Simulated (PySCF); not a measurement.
**SnO (tin(ii) oxide) at CISD/STO-6G**

Aim: the energy change on altering one bond length of SnO (tin(ii) oxide) at CISD/STO-6G, from 2 runs. The job is set up through a Python script.

Program for the calculation: PySCF 2.14.0.

15 further runs of the same task are left out: 6 that didn't finish, 9 set aside as unsound or not needed.

### Step 1. The molecule

SnO has 2 atoms, charge 0, and is taken as a singlet. SMILES: `[O]=[Sn]`. The coordinates come from a PBE0-D4/def2-TZVP relaxation.

Bond lengths: O1–Sn2 1.818 Å.

### Step 2. A single-point energy at CISD/STO-6G

Contents of input.py:

```python
from pyscf import gto, ci

mol = gto.Mole()
mol.atom = [
    ('O', (-0.000000, 0.000000, -0.007080)),
    ('Sn', (0.000000, -0.000000, 1.810660)),
]
mol.verbose = 4
mol.basis = 'sto-6g'
mol.max_memory = 1860
mol.build()

calc0 = mol.RHF()
calc0.conv_tol = 1e-10
calc0.kernel()
if not calc0.converged:
    calc0 = calc0.newton().run(calc0.mo_coeff, calc0.mo_occ)

cisd = ci.CISD(calc0, frozen=19)
cisd.kernel()
etot = cisd.e_tot
print('E(%s) = %.9f' % ('CISD', etot))
```

On the command line:

```sh
$ OMP_NUM_THREADS=1 python input.py
```

What it wrote:

```text
PySCF version 2.14.0

[INPUT] num. atoms = 2
[INPUT] num. electrons = 58
[INPUT] charge = 0
[INPUT] spin (= nelec alpha-beta = 2S) = 0
[INPUT] symmetry False subgroup None
[INPUT] Mole.unit = angstrom
[INPUT] Symbol           X                Y                Z      unit          X                Y                Z       unit  Magmom
[INPUT]  1 O      0.000000000000   0.000000000000  -0.007080000000 AA    0.000000000000   0.000000000000  -0.013379260962 Bohr   0.0
[INPUT]  2 Sn     0.000000000000   0.000000000000   1.810660000000 AA    0.000000000000   0.000000000000   3.421651504705 Bohr   0.0

nuclear repulsion = 116.447283092191
number of shells = 14
number of NR pGTOs = 192
number of NR cGTOs = 32
basis = sto-6g
ecp = {}

******** <class 'pyscf.scf.hf.RHF'> ********
method = RHF
initial guess = minao
damping factor = 0
level_shift factor = 0
DIIS = <class 'pyscf.scf.diis.CDIIS'>
diis_start_cycle = 1
diis_space = 8
diis_damp = 0
SCF conv_tol = 1e-10
SCF conv_tol_grad = None
SCF max_cycles = 50
direct_scf = True
direct_scf_tol = 1e-13
Set gradient conv threshold to 1e-05
Initial guess from minao.
init E= -6054.09141018188
  HOMO = -0.575506875691339  LUMO = -0.29235497353057  gap/eV = 7.70496
cycle= 1 E= -6068.59763864684  delta_E= -14.5  |g|= 0.602  |ddm|= 2.05
  HOMO = -0.0331170644445269  LUMO = 0.279629188666227  gap/eV = 8.51026
cycle= 2 E= -6067.94773605311  delta_E= 0.65  |g|= 1.66  |ddm|= 2.61
  HOMO = -0.195794565470132  LUMO = 0.201618073792956  gap/eV = 10.81415
cycle= 3 E= -6068.77777805419  delta_E= -0.83  |g|= 0.116  |ddm|= 1.61
  HOMO = -0.220454666304558  LUMO = 0.209826458540251  gap/eV = 11.70855
cycle= 4 E= -6068.7825067671  delta_E= -0.00473  |g|= 0.0093  |ddm|= 0.158
  HOMO = -0.219226448695613  LUMO = 0.206729825685956  gap/eV = 11.59086
cycle= 5 E= -6068.78254411004  delta_E= -3.73e-05  |g|= 0.00115  |ddm|= 0.0163
  HOMO = -0.219299286727367  LUMO = 0.207012917336026  gap/eV = 11.60055
cycle= 6 E= -6068.7825453427  delta_E= -1.23e-06  |g|= 0.000664  |ddm|= 0.00376
  HOMO = -0.219177355534372  LUMO = 0.206930107522973  gap/eV = 11.59497
cycle= 7 E= -6068.78254573981  delta_E= -3.97e-07  |g|= 0.000267  |ddm|= 0.00254
  HOMO = -0.21912605891301  LUMO = 0.206922228012646  gap/eV = 11.59336
cycle= 8 E= -6068.78254578707  delta_E= -4.73e-08  |g|= 2.01e-05  |ddm|= 0.000964
  HOMO = -0.219120115252113  LUMO = 0.206918827987369  gap/eV = 11.59311
cycle= 9 E= -6068.78254578751  delta_E= -4.4e-10  |g|= 2.33e-06  |ddm|= 0.000105
  HOMO = -0.21911982312755  LUMO = 0.206918337364206  gap/eV = 11.59309
cycle= 10 E= -6068.78254578752  delta_E= -5.46e-12  |g|= 3.33e-07  |ddm|= 7.09e-06
  HOMO = -0.219119908196523  LUMO = 0.206918452832613  gap/eV = 11.59309
Extra cycle  E= -6068.78254578752  delta_E= -2.73e-12  |g|= 3.52e-07  |ddm|= 9.24e-07
converged SCF energy = -6068.78254578752

******** <class 'pyscf.ci.cisd.RCISD'> ********
CISD nocc = 10, nmo = 13
frozen orbitals 19
max_cycle = 50
direct = 0
conv_tol = 1e-09
max_cycle = 50
max_space = 12
lindep = 0
nroots = 1
Init t2, MP2 energy = -0.175290070548478
RCISD converged
E(RCISD) = -6068.924872279768  E_corr = -0.1423264922486245
E(CISD) = -6068.924872280
```

It took 2.2 s on 1 thread of Arm Neoverse V1, shared host; peak memory 0.12 GiB.

### Step 3. The distorted shape

Contents of start.xyz:

```xyz
2

O      0.000000     0.000000    -1.461240
Sn     0.000000     0.000000     1.810660
```

Contents of input.py:

```python
from pyscf import gto, scf, ci

mol = gto.M(
    atom='start.xyz',
    max_memory=1860,
    basis='sto-6g',
    spin=0,
    verbose=3,
)

mf = scf.RHF(mol)
mf.conv_tol = 1e-10
mf.kernel()
if not mf.converged:
    mf = mf.newton().run(mf.mo_coeff, mf.mo_occ)

cisd = ci.CISD(mf, frozen=19)
cisd.kernel()
e_final = cisd.e_tot
print(f'total energy: {e_final:.8f} hartree')
```

On the command line:

```sh
$ OMP_NUM_THREADS=1 python input.py
```

What it wrote:

```text
converged SCF energy = -6068.54807235972
E(RCISD) = -6068.748006268239  E_corr = -0.1999339085142826
total energy: -6068.74800627 hartree
```

It took 2.1 s on 1 thread of Arm Neoverse V1, shared host; peak memory 0.11 GiB.

### Step 4. Results

At CISD/STO-6G, 19 core orbitals frozen:

| quantity | value |
| --- | --- |
| first shape: total energy | -6068.92487 Eh |
| first shape: dipole moment (Hartree–Fock density) | 1.81 D |
| first shape: HOMO energy (Hartree–Fock orbitals) | -5.96 eV |
| first shape: LUMO energy (Hartree–Fock orbitals) | 5.63 eV |
| first shape: HOMO–LUMO gap (Hartree–Fock orbitals) | 11.59 eV |
| first shape: correlation energy (19 core orbitals frozen) | -142.3 mEh |
| distorted shape: total energy | -6068.74801 Eh |
| distorted shape: dipole moment (Hartree–Fock density) | 1.17 D |
| distorted shape: HOMO energy (Hartree–Fock orbitals) | -2.20 eV |
| distorted shape: LUMO energy (Hartree–Fock orbitals) | 4.89 eV |
| distorted shape: HOMO–LUMO gap (Hartree–Fock orbitals) | 7.09 eV |
| distorted shape: correlation energy (19 core orbitals frozen) | -199.9 mEh |
| energy change with the O1–Sn2 bond stretched from 1.818 to 3.272 Å | 4.813 eV |

What this shows: One bond (distorted shape) is far stretched, which a spin-restricted single reference describes badly; a broken-symmetry solution may lie lower. With the O1–Sn2 bond stretched from 1.818 to 3.272 Å the energy rises by 4.81 eV (464 kJ/mol). The first shape isn't relaxed at this level, so the change isn't measured from a minimum. A restricted reference can't describe the breaking bond well at this length. The minimal basis adds a large error of its own. Relativity is left out (first shape) although the molecule holds a heavy atom. Relativity is left out (distorted shape) although the molecule holds a heavy atom.
